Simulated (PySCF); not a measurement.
# GaI: changing the method, part 2 of 2

PySCF 2.14.0; each run moves one setting of the base script, with the edits that it forces. The steps go on from the part before.

## Step 5: MP2 (RHF)

Run 3 changes step after the SCF: analyze → mp2; SCF type: RKS → RHF; functional: m06l → none (Hartree–Fock); frozen orbitals: none → 4.

The input, input.py:

```python
from pyscf import gto, scf, mp

mol = gto.M(
    atom='Ga 0 0 0; I 0 0 2.264',
    basis='sbkjc',
    ecp={'Ga': 'sbkjc', 'I': 'sbkjc'},
    charge=0,
    spin=0,
    verbose=4,
)
mf = scf.RHF(mol)
mf.kernel()
mp.MP2(mf, frozen=4).kernel()
mf.dip_moment()
print('orbital energies (hartree):', mf.mo_energy[..., max(0, mol.nelec[1]-3):mol.nelec[0]+3].round(4))
```

Started as:

```bash
OMP_NUM_THREADS=1 python input.py
```

The log of the run (excerpt; [...] marks lines left out):

```text
[lines on the frontier levels of each cycle are left out]
[... 20 set-up lines left out, the same as in an earlier log ...]
******** <class 'pyscf.scf.hf.RHF'> ********
method = RHF
[... 14 set-up lines left out, the same as in an earlier log ...]
init E= -259.098521218449

cycle= 1 E= -229.971635111153  delta_E= 29.1  |g|= 15.1  |ddm|=   31
cycle= 2 E= -226.363585892327  delta_E= 3.61  |g|=   14  |ddm|= 32.8
cycle= 3 E= -267.42432118234  delta_E= -41.1  |g|= 2.58  |ddm|= 12.9
cycle= 4 E= -265.463500058955  delta_E= 1.96  |g|=  2.7  |ddm|= 6.08
cycle= 5 E= -268.280081782332  delta_E= -2.82  |g|= 1.12  |ddm|= 2.95
cycle= 6 E= -268.39867751939  delta_E= -0.119  |g|= 0.197  |ddm|= 1.03
cycle= 7 E= -268.408054926301  delta_E= -0.00938  |g|= 0.0152  |ddm|= 0.297
cycle= 8 E= -268.408222153947  delta_E= -0.000167  |g|= 0.00457  |ddm|= 0.054
cycle= 9 E= -268.408230596566  delta_E= -8.44e-06  |g|= 0.001  |ddm|= 0.0104
cycle= 10 E= -268.408231389938  delta_E= -7.93e-07  |g|= 0.000232  |ddm|= 0.00395
cycle= 11 E= -268.408231444253  delta_E= -5.43e-08  |g|= 3.67e-05  |ddm|= 0.00127
cycle= 12 E= -268.408231445972  delta_E= -1.72e-09  |g|= 4.78e-06  |ddm|= 0.000264
cycle= 13 E= -268.408231445988  delta_E= -1.6e-11  |g|= 5.38e-07  |ddm|= 1.97e-05
Extra cycle  E= -268.408231445988  delta_E= 1.14e-13  |g|= 1.85e-07  |ddm|= 2.13e-06
converged SCF energy = -268.408231445988

******** <class 'pyscf.mp.mp2.RMP2'> ********
nocc = 10, nmo = 35
frozen orbitals 4
E(RMP2) = -268.672943274688  E_corr = -0.264711828699887
E(SCS-RMP2) = -268.651458567712  E_corr = -0.243227121723731
E_corr(same-spin) = -0.0858773915955386
E_corr(oppo-spin) = -0.178834437104348
Dipole moment(X, Y, Z, Debye): -0.00000,  0.00000, -1.16067
orbital energies (hartree): [-0.3926 -0.3926 -0.3133  0.0464  0.0464  0.148 ]
```

It took 1.6 s on 1 thread of Arm Neoverse N1, shared host.

This run: E(SCF) = -268.408231 Eh, 13 cycles, E(MP2) − E(SCF) = -0.26471 Eh, μ = 1.16 D (of the SCF density).

## Step 6: X3lyp

Run 4 changes functional: m06l → x3lyp.

The input, input.py:

```python
from pyscf import gto, dft

mol = gto.M(
    atom='Ga 0 0 0; I 0 0 2.264',
    basis='sbkjc',
    ecp={'Ga': 'sbkjc', 'I': 'sbkjc'},
    charge=0,
    spin=0,
    verbose=4,
)
mf = dft.RKS(mol, xc='x3lyp')
mf.kernel()
mf.mulliken_pop()
mf.dip_moment()
print('orbital energies (hartree):', mf.mo_energy[..., max(0, mol.nelec[1]-3):mol.nelec[0]+3].round(4))
```

Started as:

```bash
OMP_NUM_THREADS=1 python input.py
```

The log of the run:

```text
[... 36 set-up lines left out, the same as in an earlier log ...]
XC functionals = x3lyp
    X. Xu and W. A. Goddard.,  Proc. Natl. Acad. Sci. U. S. A. 101, 2673 (2004)
[... 12 set-up lines left out, the same as in an earlier log ...]
init E= -260.15630674158

WARN: HOMO 0.252087509251903 == LUMO 0.252087509251905

cycle= 1 E= -213.287890525143  delta_E= 46.9  |g|= 16.3  |ddm|= 29.8
  HOMO = -3.34321519028605  LUMO = -3.31435630545498  gap/eV = 0.78529
cycle= 2 E= -220.518081645429  delta_E= -7.23  |g|=   14  |ddm|= 32.2
  HOMO = -0.318721794246798  LUMO = -0.0956569013962776  gap/eV = 6.06990
cycle= 3 E= -268.792669481434  delta_E= -48.3  |g|= 1.89  |ddm|= 15.2
  HOMO = -0.162132701288965  LUMO = -0.0128626502850029  gap/eV = 4.06184
cycle= 4 E= -264.619033467089  delta_E= 4.17  |g|= 2.95  |ddm|= 6.27
  HOMO = -0.241646293864992  LUMO = -0.0938688474598477  gap/eV = 4.02123
cycle= 5 E= -269.600937130358  delta_E= -4.98  |g|= 1.15  |ddm|= 4.15
  HOMO = -0.293456463619311  LUMO = -0.10426256688628  gap/eV = 5.14823
cycle= 6 E= -269.690576216789  delta_E= -0.0896  |g|= 0.691  |ddm|= 0.347
  HOMO = -0.207774978777239  LUMO = -0.0225893642540598  gap/eV = 5.03916
cycle= 7 E= -269.75129991063  delta_E= -0.0607  |g|= 0.128  |ddm|= 1.13
  HOMO = -0.237599370448195  LUMO = -0.0551272488107372  gap/eV = 4.96532
cycle= 8 E= -269.758734632077  delta_E= -0.00743  |g|= 0.0123  |ddm|= 0.326
  HOMO = -0.23946489514  LUMO = -0.0559852236887766  gap/eV = 4.99274
cycle= 9 E= -269.758786014053  delta_E= -5.14e-05  |g|= 0.00256  |ddm|= 0.0309
  HOMO = -0.238699678914664  LUMO = -0.0555133497299063  gap/eV = 4.98475
cycle= 10 E= -269.758787801569  delta_E= -1.79e-06  |g|= 0.000408  |ddm|= 0.00494
  HOMO = -0.238737923585165  LUMO = -0.0555440940892076  gap/eV = 4.98496
cycle= 11 E= -269.758787851452  delta_E= -4.99e-08  |g|= 2.5e-05  |ddm|= 0.000707
  HOMO = -0.23873709372211  LUMO = -0.0555404674182219  gap/eV = 4.98503
cycle= 12 E= -269.758787851796  delta_E= -3.44e-10  |g|= 5.37e-07  |ddm|= 7.2e-05
  HOMO = -0.238737040211642  LUMO = -0.0555404776163938  gap/eV = 4.98503
Extra cycle  E= -269.758787851796  delta_E= 2.84e-13  |g|= 4.41e-07  |ddm|= 1.93e-06
converged SCF energy = -269.758787851796
 ** Mulliken pop  **
pop of  0 Ga 3s           1.51343
pop of  0 Ga 4s           0.79190
pop of  0 Ga 5s           1.32672
pop of  0 Ga 6s           0.44395
pop of  0 Ga 3px          1.65728
pop of  0 Ga 3py          1.65728
pop of  0 Ga 3pz          1.66963
pop of  0 Ga 4px          0.05147
pop of  0 Ga 4py          0.05147
pop of  0 Ga 4pz          0.05555
pop of  0 Ga 5px          0.09563
pop of  0 Ga 5py          0.09563
pop of  0 Ga 5pz          0.43645
pop of  0 Ga 6px          0.34316
pop of  0 Ga 6py          0.34316
pop of  0 Ga 6pz          0.34999
pop of  0 Ga 3dxy         1.39624
pop of  0 Ga 3dyz         1.39592
pop of  0 Ga 3dz^2        1.39609
pop of  0 Ga 3dxz         1.39592
pop of  0 Ga 3dx2-y2      1.39624
pop of  0 Ga 4dxy         0.46448
pop of  0 Ga 4dyz         0.46184
pop of  0 Ga 4dz^2        0.46083
pop of  0 Ga 4dxz         0.46184
pop of  0 Ga 4dx2-y2      0.46448
pop of  0 Ga 5dxy         0.13928
pop of  0 Ga 5dyz         0.15338
pop of  0 Ga 5dz^2        0.16302
pop of  0 Ga 5dxz         0.15338
pop of  0 Ga 5dx2-y2      0.13928
pop of  1 I 5s            1.69623
pop of  1 I 6s            0.25573
pop of  1 I 5px           1.38924
pop of  1 I 5py           1.38924
pop of  1 I 5pz           1.29219
pop of  1 I 6px           0.45209
pop of  1 I 6py           0.45209
pop of  1 I 6pz           0.14829
 ** Mulliken atomic charges  **
charge of    0Ga =      0.07509
charge of    1I =     -0.07509
Dipole moment(X, Y, Z, Debye): -0.00000,  0.00000, -1.07899
orbital energies (hartree): [-0.2965 -0.2965 -0.2387 -0.0555 -0.0555  0.0439]
```

Run time: 3.3 s. Hardware: 1 thread of Arm Neoverse N1, shared host.

This run: E(SCF) = -269.758788 Eh, 12 cycles, μ = 1.08 D.

## Step 7: R2scan

Run 5 changes functional: m06l → r2scan.

The input, input.py:

```python
from pyscf import gto, dft

mol = gto.M(
    atom='Ga 0 0 0; I 0 0 2.264',
    basis='sbkjc',
    ecp={'Ga': 'sbkjc', 'I': 'sbkjc'},
    charge=0,
    spin=0,
    verbose=4,
)
mf = dft.RKS(mol, xc='r2scan')
mf.kernel()
mf.mulliken_pop()
mf.dip_moment()
print('orbital energies (hartree):', mf.mo_energy[..., max(0, mol.nelec[1]-3):mol.nelec[0]+3].round(4))
```

Started as:

```bash
OMP_NUM_THREADS=1 python input.py
```

The log of the run:

```text
[... 36 set-up lines left out, the same as in an earlier log ...]
XC functionals = r2scan
    J. W. Furness, A. D. Kaplan, J. Ning, J. P. Perdew, and J. Sun.,  J. Phys. Chem. Lett. 11, 8208-8215 (2020)
    J. W. Furness, A. D. Kaplan, J. Ning, J. P. Perdew, and J. Sun.,  J. Phys. Chem. Lett. 11, 9248-9248 (2020)
    J. W. Furness, A. D. Kaplan, J. Ning, J. P. Perdew, and J. Sun.,  J. Phys. Chem. Lett. 11, 8208-8215 (2020)
    J. W. Furness, A. D. Kaplan, J. Ning, J. P. Perdew, and J. Sun.,  J. Phys. Chem. Lett. 11, 9248-9248 (2020)
[... 12 set-up lines left out, the same as in an earlier log ...]
init E= -260.146630356369

WARN: HOMO 0.277225991257532 == LUMO 0.277225991257535

cycle= 1 E= -213.810807350997  delta_E= 46.3  |g|= 16.1  |ddm|= 28.7
  HOMO = -3.25443670857159  LUMO = -3.23287316171925  gap/eV = 0.58677
cycle= 2 E= -220.798327228221  delta_E= -6.99  |g|=   14  |ddm|= 31.1
  HOMO = -0.294069609445292  LUMO = -0.0741989055586423  gap/eV = 5.98299
cycle= 3 E= -268.694104368067  delta_E= -47.9  |g|= 1.93  |ddm|= 15.1
  HOMO = -0.138837424684742  LUMO = 0.00642384391387463  gap/eV = 3.95276
cycle= 4 E= -264.355907777304  delta_E= 4.34  |g|= 3.06  |ddm|= 6.17
  HOMO = -0.223633906653599  LUMO = -0.0975177533401469  gap/eV = 3.43180
cycle= 5 E= -269.414555789523  delta_E= -5.06  |g|= 1.34  |ddm|= 4.01
  HOMO = -0.264548791617814  LUMO = -0.121060257952794  gap/eV = 3.90452
cycle= 6 E= -269.603024689463  delta_E= -0.188  |g|= 0.818  |ddm|= 0.472
  HOMO = -0.206242867079268  LUMO = -0.0568509212839514  gap/eV = 4.06516
cycle= 7 E= -269.689228182615  delta_E= -0.0862  |g|= 0.117  |ddm|= 1.05
  HOMO = -0.219880872024212  LUMO = -0.0727227083405633  gap/eV = 4.00438
cycle= 8 E= -269.693287265643  delta_E= -0.00406  |g|= 0.00748  |ddm|= 0.261
  HOMO = -0.218993663886179  LUMO = -0.0721670284929307  gap/eV = 3.99536
cycle= 9 E= -269.693301055248  delta_E= -1.38e-05  |g|= 0.00133  |ddm|= 0.0201
  HOMO = -0.219229495613627  LUMO = -0.0724342493828711  gap/eV = 3.99450
cycle= 10 E= -269.69330207845  delta_E= -1.02e-06  |g|= 0.00032  |ddm|= 0.00455
  HOMO = -0.219188639664964  LUMO = -0.0723823947000399  gap/eV = 3.99480
cycle= 11 E= -269.693302112295  delta_E= -3.38e-08  |g|= 2.31e-05  |ddm|= 0.00054
  HOMO = -0.219178336891898  LUMO = -0.072374738445052  gap/eV = 3.99473
cycle= 12 E= -269.693302112435  delta_E= -1.39e-10  |g|= 7.81e-06  |ddm|= 5.88e-05
  HOMO = -0.219179063274191  LUMO = -0.0723745191742914  gap/eV = 3.99476
Extra cycle  E= -269.693302112407  delta_E= 2.83e-11  |g|= 1.04e-05  |ddm|= 4.13e-05
converged SCF energy = -269.693302112407
 ** Mulliken pop  **
pop of  0 Ga 3s           1.51670
pop of  0 Ga 4s           0.78201
pop of  0 Ga 5s           1.33277
pop of  0 Ga 6s           0.44096
pop of  0 Ga 3px          1.66519
pop of  0 Ga 3py          1.66519
pop of  0 Ga 3pz          1.67752
pop of  0 Ga 4px          0.04504
pop of  0 Ga 4py          0.04504
pop of  0 Ga 4pz          0.05195
pop of  0 Ga 5px          0.10637
pop of  0 Ga 5py          0.10637
pop of  0 Ga 5pz          0.45144
pop of  0 Ga 6px          0.33566
pop of  0 Ga 6py          0.33566
pop of  0 Ga 6pz          0.34275
pop of  0 Ga 3dxy         1.39249
pop of  0 Ga 3dyz         1.39194
pop of  0 Ga 3dz^2        1.39134
pop of  0 Ga 3dxz         1.39194
pop of  0 Ga 3dx2-y2      1.39249
pop of  0 Ga 4dxy         0.46475
pop of  0 Ga 4dyz         0.46126
pop of  0 Ga 4dz^2        0.46031
pop of  0 Ga 4dxz         0.46126
pop of  0 Ga 4dx2-y2      0.46475
pop of  0 Ga 5dxy         0.14277
pop of  0 Ga 5dyz         0.15811
pop of  0 Ga 5dz^2        0.16712
pop of  0 Ga 5dxz         0.15811
pop of  0 Ga 5dx2-y2      0.14276
pop of  1 I 5s            1.69383
pop of  1 I 6s            0.25660
pop of  1 I 5px           1.39900
pop of  1 I 5py           1.39900
pop of  1 I 5pz           1.29303
pop of  1 I 6px           0.43744
pop of  1 I 6py           0.43744
pop of  1 I 6pz           0.14166
 ** Mulliken atomic charges  **
charge of    0Ga =      0.05799
charge of    1I =     -0.05799
Dipole moment(X, Y, Z, Debye):  0.00000,  0.00000, -0.85975
orbital energies (hartree): [-0.277  -0.277  -0.2192 -0.0724 -0.0724  0.0425]
```

Wall time 4.3 s (1 thread of Arm Neoverse N1, shared host).

Outcome: E(SCF) = -269.693302 Eh, 12 cycles, μ = 0.86 D.

## Step 8: Comparison

This closing draws on all 2 parts.

```
      run  E(SCF) (hartree)  from base (eV)  cycles  gap (eV)  SCF dipole (D)                           after the SCF
     base       -269.823365               0      14      3.86            0.89                                     n/a
SCF alone       -269.823365          0.0000      14      3.86            0.89                                     n/a
     wb97       -269.871771  not comparable      13      9.45            1.26                                     n/a
MP2 (RHF)       -268.408231  not comparable      13      9.79            1.16  MP2 correlation -7.203 eV, core frozen
    x3lyp       -269.758788  not comparable      12      4.99            1.08                                     n/a
   r2scan       -269.693302  not comparable      12      3.99            0.86                                     n/a
```

Wall time on 1 thread of Arm Neoverse N1, shared host, start-up included: base 5 s; SCF alone 4.9 s; wb97 4.3 s; MP2 (RHF) 1.6 s; x3lyp 3.3 s; r2scan 4.3 s.

The gap between the frontier levels is 3.9 eV with m06l (0 % exact exchange) and 5.0 eV with x3lyp (22 %): exact exchange opens it. Total energies of different functionals can't be compared with each other; differences within one functional can.
